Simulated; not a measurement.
# Al2O3: band edges up the ladder, part 2 of 4

Aim: the gap, band edges and levels at named points of Al2O3.

DFT PBEsol, scalar-relativistic, plane waves, PAW. Earlier steps stand in the parts before. Steps at another level of theory say so in their titles or inputs.

### 3 A loose first relaxation

The input, input.yaml:

```yaml
crystal:
  lattice:
    - [2.39016891, 1.37996466, 4.29598782]
    - [-2.39016891, 1.37996466, 4.29598782]
    - [0.0, -2.75992933, 4.29598782]
  atoms:
    - { symbol: Al, position: [0.3554, 0.3554, 0.3554] }
    - { symbol: Al, position: [0.1446, 0.1446, 0.1446] }
    - { symbol: Al, position: [0.6446, 0.6446, 0.6446] }
    - { symbol: Al, position: [0.8554, 0.8554, 0.8554] }
    - { symbol: O, position: [0.5549, 0.9451, 0.25] }
    - { symbol: O, position: [0.25, 0.5549, 0.9451] }
    - { symbol: O, position: [0.9451, 0.25, 0.5549] }
    - { symbol: O, position: [0.4451, 0.0549, 0.75] }
    - { symbol: O, position: [0.75, 0.4451, 0.0549] }
    - { symbol: O, position: [0.0549, 0.75, 0.4451] }
basis:
  ecutwfc: 420
kpoints:
  mp_grid: { grid: [6, 6, 6] }
hamiltonian:
  xc: pbesol
scf:
  occupations: { method: gaussian, width: 0.1 }
output:
  forces: true
  stress: true
  eigenvalues: true
relax:
  adjacent_minimum: "off"
  f_tol: 0.05
  max_steps: 80
  cell: { stress_tol: 0.5 }
```

The run is started by

```
> dft run input.yaml --threads 4 --pin off --max-ram 10240MiB --backend cpu --events-out ev --progress --plain --runs-dir out
```

Output:

```text
Warning: RAYON_NUM_THREADS=4 ignored (pool sized by the plan → 4); use --threads N
Engine: dft, x86_64-unknown-linux-gnu
Pseudopotentials: kind: paw
Pseudopotential: Al, paw, valence charge 3, recommended cutoff 420 eV (normal), Al.paw
Pseudopotential: O, paw, valence charge 6, recommended cutoff 420 eV (normal), O.paw
Functional definition: PBEsol
  exchange = pbesol_x
  correlation = pbesol_c
Crystal: 10 atoms, lattice volume = 85.018 Å³
Basis set: ecut = 420 eV, 1629 PW (Γ), exchange–correlation on 72×72×72 points (8 copies of the dense FFT grid, shifted against one another)
Bands: 34, of which v1, the nominal top of the filled ones, is band 24 counted from 1 (23 counted from 0)
Symmetry: 12 space group operations
Space group: R-3c (ITA 167), of the structure as read, at distance tolerance 4.4e-5 Å
k-points: 32 of 216
Non-local potential: Al, projectors of the file, l = 0: 2, l = 1: 2, l = 2: 1
Non-local potential: O, projectors of the file, l = 0: 2, l = 1: 2, l = 2: 1
PAW form: soft (Blöchl's): semilocal exchange-correlation on the pseudo side does not see the compensation charge
PAW frozen core: Al, regenerated for the run's functional, and the local potential with it (the file was generated under x = pbe(κ = 0.804, μ = 0.2195149727645171), c = pbe(β = 0.06672455060314922))
PAW frozen core: O, regenerated for the run's functional, and the local potential with it (the file was generated under x = pbe(κ = 0.804, μ = 0.2195149727645171), c = pbe(β = 0.06672455060314922))
PAW one-centre angular grid: Al, 110 points (default); XC on 64 Gauss nodes
PAW one-centre angular grid: O, 110 points (default); XC on 64 Gauss nodes
Initial density: superposition of atomic densities (neutral atoms: chi_scale 0, normalization atom), corrected by the library's trained network
Initial wavefunctions: pseudopotential atomic-orbital guess
Functional: x = pbesol(κ = 0.804, μ = 0.12345679012345678), c = pbesol(β = 0.046)
SCF iter   1: F=—  HF=-5478.839488 eV  |F-HF|=—  |Δ(HF+E_count)|=         —  Δρ=1.62e-2  dr2=1.68e-1  ethr=1.77e-3  ⟨swp⟩=7.7  Hψ=5777  notcnv=0  defer=7
preconditioner: auto → Resta (q_TF=auto, 2.480 Å⁻¹)  ε∞=3.6  [insulator: Δε(μ)=5.822 eV  Ē_g=17.252 eV  σ=0.100 eV  W_gap=1.00  n_scr=20 (ndim 8)  ℏωp=27.9 eV  f_vac=0.000  D(μ)=0.00/eV (n_scr^D=0)  ε∞_Penn≈3.6]
SCF iter   2: F=—  HF=-5478.788655 eV  |F-HF|=—  |Δ(HF+E_count)|=   5.08e-2  Δρ=2.08e-3  dr2=1.59e-3  ethr=3.49e-4  ⟨swp⟩=2.5  Hψ=2126  notcnv=0  defer=127
SCF iter   3: F=—  HF=-5478.788899 eV  |F-HF|=—  |Δ(HF+E_count)|=   2.44e-4  Δρ=1.13e-3  dr2=5.40e-4  ethr=3.31e-6  ⟨swp⟩=1.5  Hψ=1011  notcnv=0  defer=127
SCF iter   4: F=—  HF=-5478.788998 eV  |F-HF|=—  |Δ(HF+E_count)|=   9.89e-5  Δρ=8.35e-5  dr2=5.60e-6  ethr=1.13e-6  ⟨swp⟩=2.0  Hψ=1568  notcnv=0  defer=127
SCF iter   5: F=—  HF=-5478.788977 eV  |F-HF|=—  |Δ(HF+E_count)|=   2.10e-5  Δρ=2.04e-5  dr2=2.74e-7  ethr=1.17e-8  ⟨swp⟩=2.4  Hψ=1656  notcnv=0  defer=127
SCF iter   6: F=-5478.788977 eV  HF=-5478.788977 eV  |F-HF|=3.11e-9  |Δ(HF+E_count)|=   3.68e-8  Δρ=3.14e-6  dr2=1.03e-8  ethr=2.08e-10  ⟨swp⟩=10.5  Hψ=5265  notcnv=0
SCF 1 converged in 6 iterations: F = -5478.788977 eV  dr2 = 1.03e-8
relax step   1: F+E_penalty+E_count = -5478.78897711 eV  Δ(F+E_penalty+E_count) = +0.000e0 eV  max|allowed force component| = 6.249e-1 eV/Å  Δτ_max = 0.0000 Å  P = +1.925 GPa  Ω = 85.018 Å³  (6 SCF iters, dr2 threshold 1.00e-7 eV, accepted)
Crystal: 10 atoms, lattice volume = 85.451 Å³
Basis set: ecut = 420 eV, 1653 PW (Γ), exchange–correlation on 72×72×72 points (8 copies of the dense FFT grid, shifted against one another)
Initial density: handed on by an earlier stage of this run
Initial wavefunctions: those handed on with the density
iter 1 solved again at ethr=6.07e-6 eV; its pass at ethr=3.10e-3 eV (dr2=2.92e-3 eV) is discarded
SCF iter   1: F=—  HF=-5478.824153 eV  |F-HF|=—  |Δ(HF+E_count)|=         —  Δρ=2.07e-3  dr2=2.75e-3  ethr=6.07e-6  ⟨swp⟩=1.9  Hψ=5628  notcnv=0
preconditioner: auto → Resta (q_TF=auto, 2.478 Å⁻¹)  ε∞=3.6  [insulator: Δε(μ)=5.977 eV  Ē_g=17.336 eV  σ=0.100 eV  W_gap=1.00  n_scr=20 (ndim 8)  ℏωp=27.8 eV  f_vac=0.000  D(μ)=0.00/eV (n_scr^D=0)  ε∞_Penn≈3.6]
SCF iter   2: F=—  HF=-5478.823643 eV  |F-HF|=—  |Δ(HF+E_count)|=   5.10e-4  Δρ=9.59e-4  dr2=6.10e-4  ethr=5.73e-6  ⟨swp⟩=2.2  Hψ=1767  notcnv=0
SCF iter   3: F=—  HF=-5478.823580 eV  |F-HF|=—  |Δ(HF+E_count)|=   6.30e-5  Δρ=3.39e-4  dr2=1.04e-4  ethr=1.27e-6  ⟨swp⟩=2.0  Hψ=1663  notcnv=0
SCF iter   4: F=—  HF=-5478.823574 eV  |F-HF|=—  |Δ(HF+E_count)|=   5.54e-6  Δρ=6.25e-5  dr2=2.17e-6  ethr=2.17e-7  ⟨swp⟩=2.4  Hψ=1707  notcnv=0
SCF iter   5: F=-5478.823575 eV  HF=-5478.823575 eV  |F-HF|=2.85e-8  |Δ(HF+E_count)|=   1.22e-6  Δρ=7.89e-6  dr2=5.35e-8  ethr=2.08e-9  ⟨swp⟩=7.0  Hψ=4838  notcnv=0
SCF 2 converged in 5 iterations: F = -5478.823575 eV  dr2 = 5.35e-8
relax step   2: F+E_penalty+E_count = -5478.82357546 eV  Δ(F+E_penalty+E_count) = -3.460e-2 eV  max|allowed force component| = 4.095e-1 eV/Å  Δτ_max = 0.0191 Å  P = +0.571 GPa  Ω = 85.451 Å³  energy of the carried Pulay correction = -2.538e-3 eV  (5 SCF iters, dr2 threshold 1.00e-6 eV, accepted)
Crystal: 10 atoms, lattice volume = 85.700 Å³
iter 1 solved again at ethr=3.67e-6 eV; its pass at ethr=3.10e-3 eV (dr2=1.76e-3 eV) is discarded
SCF iter   1: F=—  HF=-5478.841586 eV  |F-HF|=—  |Δ(HF+E_count)|=         —  Δρ=1.77e-3  dr2=2.05e-3  ethr=3.67e-6  ⟨swp⟩=2.1  Hψ=5256  notcnv=0
preconditioner: auto → Resta (q_TF=auto, 2.477 Å⁻¹)  ε∞=3.6  [insulator: Δε(μ)=5.989 eV  Ē_g=17.341 eV  σ=0.100 eV  W_gap=1.00  n_scr=20 (ndim 8)  ℏωp=27.8 eV  f_vac=0.000  D(μ)=0.00/eV (n_scr^D=0)  ε∞_Penn≈3.6]
SCF iter   2: F=—  HF=-5478.841075 eV  |F-HF|=—  |Δ(HF+E_count)|=   5.10e-4  Δρ=7.76e-4  dr2=3.50e-4  ethr=3.67e-6  ⟨swp⟩=2.8  Hψ=1883  notcnv=0
SCF iter   3: F=—  HF=-5478.841014 eV  |F-HF|=—  |Δ(HF+E_count)|=   6.09e-5  Δρ=2.39e-4  dr2=3.60e-5  ethr=7.30e-7  ⟨swp⟩=2.7  Hψ=1706  notcnv=0
SCF iter   4: F=—  HF=-5478.841012 eV  |F-HF|=—  |Δ(HF+E_count)|=   2.18e-6  Δρ=4.94e-5  dr2=1.86e-6  ethr=7.51e-8  ⟨swp⟩=2.2  Hψ=1647  notcnv=0
SCF iter   5: F=-5478.841013 eV  HF=-5478.841013 eV  |F-HF|=2.18e-8  |Δ(HF+E_count)|=   9.91e-7  Δρ=7.32e-6  dr2=6.48e-8  ethr=2.08e-9  ⟨swp⟩=6.8  Hψ=4672  notcnv=0
SCF 3 converged in 5 iterations: F = -5478.841013 eV  dr2 = 6.48e-8
relax step   3: F+E_penalty+E_count = -5478.84101315 eV  Δ(F+E_penalty+E_count) = -1.744e-2 eV  max|allowed force component| = 1.177e-1 eV/Å  Δτ_max = 0.0194 Å  P = -0.360 GPa  Ω = 85.700 Å³  energy of the carried Pulay correction = -3.989e-3 eV  (5 SCF iters, dr2 threshold 1.00e-6 eV, accepted)
Crystal: 10 atoms, lattice volume = 85.535 Å³
iter 1 solved again at ethr=3.92e-6 eV; its pass at ethr=3.10e-3 eV (dr2=1.88e-3 eV) is discarded
SCF iter   1: F=—  HF=-5478.844867 eV  |F-HF|=—  |Δ(HF+E_count)|=         —  Δρ=1.39e-3  dr2=1.96e-3  ethr=3.92e-6  ⟨swp⟩=3.0  Hψ=5153  notcnv=0
preconditioner: auto → Resta (q_TF=auto, 2.478 Å⁻¹)  ε∞=3.6  [insulator: Δε(μ)=6.065 eV  Ē_g=17.383 eV  σ=0.100 eV  W_gap=1.00  n_scr=20 (ndim 8)  ℏωp=27.8 eV  f_vac=0.000  D(μ)=0.00/eV (n_scr^D=0)  ε∞_Penn≈3.6]
SCF iter   2: F=—  HF=-5478.844243 eV  |F-HF|=—  |Δ(HF+E_count)|=   6.24e-4  Δρ=6.47e-4  dr2=4.67e-4  ethr=3.92e-6  ⟨swp⟩=2.0  Hψ=1664  notcnv=0
SCF iter   3: F=—  HF=-5478.844072 eV  |F-HF|=—  |Δ(HF+E_count)|=   1.71e-4  Δρ=1.62e-4  dr2=1.55e-5  ethr=9.72e-7  ⟨swp⟩=2.0  Hψ=1664  notcnv=0
SCF iter   4: F=-5478.844068 eV  HF=-5478.844068 eV  |F-HF|=1.37e-7  |Δ(HF+E_count)|=   4.39e-6  Δρ=4.18e-5  dr2=7.39e-7  ethr=1.80e-9  ⟨swp⟩=5.6  Hψ=5748  notcnv=0
SCF 4 converged in 4 iterations: F = -5478.844068 eV  dr2 = 7.39e-7
relax step   4: F+E_penalty+E_count = -5478.84406763 eV  Δ(F+E_penalty+E_count) = -3.054e-3 eV  max|allowed force component| = 3.835e-2 eV/Å  Δτ_max = 0.0062 Å  P = +0.197 GPa  Ω = 85.535 Å³  energy of the carried Pulay correction = -3.030e-3 eV  (4 SCF iters, dr2 threshold 8.66e-7 eV, accepted)
Initial wavefunctions: pseudopotential atomic-orbital guess (no wavefunctions were taken with the density)
iter 1 solved again at ethr=1.96e-8 eV; its pass at ethr=3.10e-3 eV (dr2=9.41e-6 eV) is discarded
SCF iter   1: F=—  HF=-5478.847871 eV  |F-HF|=—  |Δ(HF+E_count)|=         —  Δρ=1.47e-4  dr2=1.96e-6  ethr=1.96e-8  ⟨swp⟩=3.3  Hψ=8840  notcnv=0
preconditioner: auto → Resta (q_TF=auto, 2.478 Å⁻¹)  ε∞=3.6  [insulator: Δε(μ)=6.059 eV  Ē_g=17.378 eV  σ=0.100 eV  W_gap=1.00  n_scr=20 (ndim 8)  ℏωp=27.8 eV  f_vac=0.000  D(μ)=0.00/eV (n_scr^D=0)  ε∞_Penn≈3.6]
SCF iter   2: F=—  HF=-5478.847901 eV  |F-HF|=—  |Δ(HF+E_count)|=   2.99e-5  Δρ=7.53e-5  dr2=5.60e-7  ethr=4.09e-9  ⟨swp⟩=1.5  Hψ=1334  notcnv=0
SCF iter   3: F=—  HF=-5478.847908 eV  |F-HF|=—  |Δ(HF+E_count)|=   6.74e-6  Δρ=7.99e-6  dr2=3.20e-8  ethr=1.17e-9  ⟨swp⟩=2.3  Hψ=1744  notcnv=0
SCF iter   4: F=-5478.847908 eV  HF=-5478.847908 eV  |F-HF|=1.91e-9  |Δ(HF+E_count)|=   2.97e-9  Δρ=1.98e-6  dr2=1.60e-9  ethr=2.08e-11  ⟨swp⟩=7.2  Hψ=4507  notcnv=0
SCF 5 converged in 4 iterations: F = -5478.847908 eV  dr2 = 1.60e-9
relax step   5: F+E_penalty+E_count = -5478.84790767 eV  Δ(F+E_penalty+E_count) = -3.840e-3 eV  max|allowed force component| = 3.843e-2 eV/Å  Δτ_max = 0.0000 Å  P = +0.273 GPa  Ω = 85.535 Å³  stress off target by 4.50e-1 GPa  SCF on the basis re-selected at this cell (its energy is not comparable with the rows above)  (4 SCF iters)
basis re-selected at this cell: Δ(F+E_penalty+E_count) = -3.840e-3 eV, ΔP = +0.076 GPa vs the last step (what re-selecting the basis moved, of the pressure what is left beyond the Pulay correction that the steps carried, after the strain that the cell walked since its last selection, with what the two solves' SCF thresholds leave and, on support functions, any second-order correction that the steps lacked; it is no measure of the basis error at this ecutwfc). This SCF's stress stands 4.50e-1 GPa from its target on what of the cell is left free (relax.cell.stress_tol is 5.00e-1 GPa) and its largest allowed force component is 3.84e-2 eV/Å (relax.f_tol is 5.00e-2 eV/Å): within both
SCF converged after 4 iterations
Free energy (F): -5478.847908 eV
Harris-Foulkes:  -5478.847908 eV  (|F-HF|=1.91e-9)
Internal energy: -5478.847908 eV  (E = F + TS)
E sigma→0 (E₀):  -5478.847908 eV
Fermi energy:    10.567902 eV
--- Per-component energies (eV) ---
  E_band       = 58.425980
  E_kinetic    = 1178.410198
  E_local      = -1978.533385  (includes V_loc(G=0)·N_el)
  E_nonlocal   = 326.546098
  E_hartree    = 728.903682
  E_xc         = -605.897718
  E_vxc        = -692.687474  (∫ρ·V_xc dr)
  E_paw        = -2736.853836  (= ΣΔE_a)
  E_vpaw       = -233.131994  (= ΣTr[D̂ρ^β])
  E_aug_tail   = 0.015135  (compensation charges beyond the density's cutoff)
  E_ewald      = -2391.726365
  E_core_change = 0.288284  (= ΣΔE_core)
  E_smearing   = -0.000000  (= −TS)
  E_closure    = 0.000000  (closes the sum)
  Σ components = -5478.847908   (vs F -5478.847908, Δ=0.00e0)
--- Forces (eV/Å), atoms counted from 1 ---
  atom   1  Al     0.00000000    -0.00000000     0.01346344
  atom   2  Al     0.00000000     0.00000000    -0.01346344
  atom   3  Al     0.00000000     0.00000000    -0.01346344
  atom   4  Al    -0.00000000    -0.00000000     0.01346344
  atom   5  O      0.03843241     0.00000000    -0.00000000
  atom   6  O     -0.01921620     0.03328344     0.00000000
  atom   7  O     -0.01921620    -0.03328344    -0.00000000
  atom   8  O     -0.03843241    -0.00000000     0.00000000
  atom   9  O      0.01921620    -0.03328344    -0.00000000
  atom  10  O      0.01921620     0.03328344     0.00000000
  max |Σ_I F_I| component: 3.47e-18 eV/Å
--- Stress (GPa, compression-positive) ---
        0.449988      -0.000000      -0.000000
       -0.000000       0.449988       0.000000
       -0.000000       0.000000      -0.081445
  P = ⅓ Tr σ = 0.2728 GPa (2.728 kbar)
--- Band table (eV; the first three rows and the last of 32) ---
  k-point 0: bands = ["-11.5882", "-9.2437", "-8.9540", "-8.9540", "-8.6331", "-8.6331", "0.6217", "1.6131", "1.9863", "1.9863", "3.0936", "3.1919", "3.1919", "4.2375", "4.6211", "6.1418", "6.1418", "6.2664", "6.2664", "7.0541", "7.0541", "7.5196", "7.5196", "7.5382", "13.5976", "16.4801", "18.1658", "18.8973", "18.8973", "19.0160", "19.7015", "19.7015", "19.7786", "21.0638"]
  k-point 1: bands = ["-11.4444", "-9.3190", "-9.0361", "-8.9817", "-8.7019", "-8.6441", "0.7741", "1.3766", "1.8048", "2.5415", "2.5985", "3.1382", "4.0745", "4.7856", "4.8967", "5.6545", "6.0255", "6.1740", "6.3383", "6.6790", "6.8569", "7.2028", "7.4792", "7.4938", "14.2319", "16.9879", "17.7222", "18.5355", "18.6245", "18.8537", "19.8973", "19.9528", "20.2272", "20.4006"]
  k-point 2: bands = ["-11.0352", "-9.7812", "-9.0094", "-8.9846", "-8.8471", "-8.7108", "0.9567", "1.4056", "1.6668", "2.4484", "3.2172", "3.7056", "4.5127", "5.1161", "5.2595", "5.3833", "5.7134", "5.8231", "6.1136", "6.2004", "6.6979", "7.0026", "7.3272", "7.3621", "15.5426", "17.1991", "17.5043", "17.8879", "18.2631", "18.8538", "19.6810", "19.7084", "20.2181", "20.8210"]
  k-point 31: bands = ["-10.5875", "-10.5875", "-8.8137", "-8.8137", "-8.8137", "-8.8137", "1.9305", "1.9305", "3.0915", "3.0915", "3.0915", "3.0915", "3.4586", "3.4586", "5.2956", "5.2956", "5.5404", "5.5404", "5.5404", "5.5404", "7.1842", "7.1842", "7.1842", "7.1842", "16.0415", "16.0415", "18.4849", "18.4849", "19.8790", "19.8790", "20.0712", "20.0712", "20.0712", "20.0712"]
--- Relaxed structure (4 steps of the walk, 4 accepted, 1 SCFs on fresh bases) ---
  F+E_penalty+E_count = -5478.84790767 eV   max|allowed force component| = 3.843e-2 eV/Å   (the final SCF, on the basis selected at the relaxed cell)
  cell:  # Å, volume = 85.5352 Å³
    - [2.385037174119911, 1.3770018528213652, 4.340742749904597]
    - [-2.385037174119911, 1.3770018528213652, 4.340742749904597]
    - [-3.5389889413280926e-33, -2.7540037106948203, 4.340742748301938]
  atoms:
    - { symbol: Al, position: [0.3519985359555811, 0.3519985359555811, 0.35199853595558106] }
    - { symbol: Al, position: [0.14800146404441888, 0.14800146404441888, 0.14800146404441886] }
    - { symbol: Al, position: [0.6480014640444188, 0.6480014640444188, 0.6480014640444188] }
    - { symbol: Al, position: [0.8519985359555813, 0.8519985359555813, 0.8519985359555813] }
    - { symbol: O, position: [0.5555658457339977, 0.9444341542660025, 0.24999999999999994] }
    - { symbol: O, position: [0.2500000000000001, 0.5555658457339978, 0.9444341542660026] }
    - { symbol: O, position: [0.9444341542660026, 0.25000000000000006, 0.5555658457339977] }
    - { symbol: O, position: [0.44443415426600236, 0.05556584573399764, 0.75] }
    - { symbol: O, position: [0.7500000000000002, 0.4444341542660024, 0.055565845733997754] }
    - { symbol: O, position: [0.0555658457339977, 0.7500000000000001, 0.4444341542660023] }
```

Wall time 12 s (4 threads of Intel Xeon at 2.70GHz, shared host); peak memory 0.47 GiB.

The steps of the relaxation:

| step | E - E(step 1) (eV/cell) | largest force component (eV/Å) | pressure (GPa) | volume (Å³) |
| --- | --- | --- | --- | --- |
| 1 | 0.0000 | 0.6249 | 1.93 | 85.02 |
| 2 | -0.0346 | 0.4095 | 0.57 | 85.45 |
| 3 | -0.0520 | 0.1177 | -0.36 | 85.70 |
| 4 | -0.0551 | 0.0383 | 0.20 | 85.54 |
| 5 | -0.0589 | 0.0384 | 0.27 | 85.54 |

Step 1 is the start. Step 5 repeats the geometry before it on a plane-wave basis chosen anew for that cell, so its energy need not be comparable with the rows above.

Lengths and angles in the start's conventional setting:

|  | before | after | change |
| --- | --- | --- | --- |
| a (Å) | 4.780 | 4.770 | -0.2 % |
| b (Å) | 4.780 | 4.770 | -0.2 % |
| c (Å) | 12.888 | 13.022 | +1.0 % |
| volume (Å³/atom) | 8.50 | 8.55 | +0.6 % |
| shortest distance (Å) | 1.843 | 1.862 | +1.0 % |
| space group (0.01 Å) | R-3c | R-3c | same |

The run keeps the 12 symmetry operations of the start, so it could not have lowered the symmetry.

[end of part 2 of 4]
